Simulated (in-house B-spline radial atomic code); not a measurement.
# Bk⁴⁺: ionisation energy by several methods

An exercise on one series of results from a longer session: the logs are not shown, and one member is left open.

Program: in-house B-spline radial atomic code version 1. Level of theory: non-relativistic, several functionals, spin-polarised; spherical all-electron atom at the radial basis limit. These are calculated values, not measurements, unless marked.

**The system**

| Item | Value |
| --- | --- |
| element | berkelium (Z = 97) |
| charge | +4 |
| electrons | 93 |
| configuration | [Rn] 5f7 |
| nucleus | point |

Outer shells as boxes (Hund's rule):

[Rn] 5f7
```
[Rn] core
5f [↑ ][↑ ][↑ ][↑ ][↑ ][↑ ][↑ ]
```

Where spins are not typed, each open shell is filled with up spins first.

Set-up of the first run:

Settings of the run:

```ini
Z = 97
electrons = 93.0
configuration = [Rn] 5f7
hamiltonian = nr
method = b88,p86
spin_polarised = True
```

Among the steps run: BP86, a GGA; BLYP, a GGA; M06-L, a meta-GGA; r2SCAN, a meta-GGA; revTPSS, a meta-GGA; TPSS, a meta-GGA.

One table of the session follows, with a row left open; its other results are not shown here.

```
 method  ΔSCF (eV)
   BP86          ?
   BLYP     66.410
  M06-L     67.363
 r2SCAN     67.479
revTPSS     66.774
   TPSS     66.762
```

**Question.** Estimate the row for BP86.

As computed: ΔSCF (eV): 66.794. In the column «ΔSCF (eV)» it lies between revTPSS (66.774) and M06-L (67.363).

To keep in mind: These runs leave out relativity, which matters at this nuclear charge.

Run times: 6 timed runs behind this needed 0.16 to 0.29 s of wall time each (median 0.27 s), on one thread (processor not recorded).
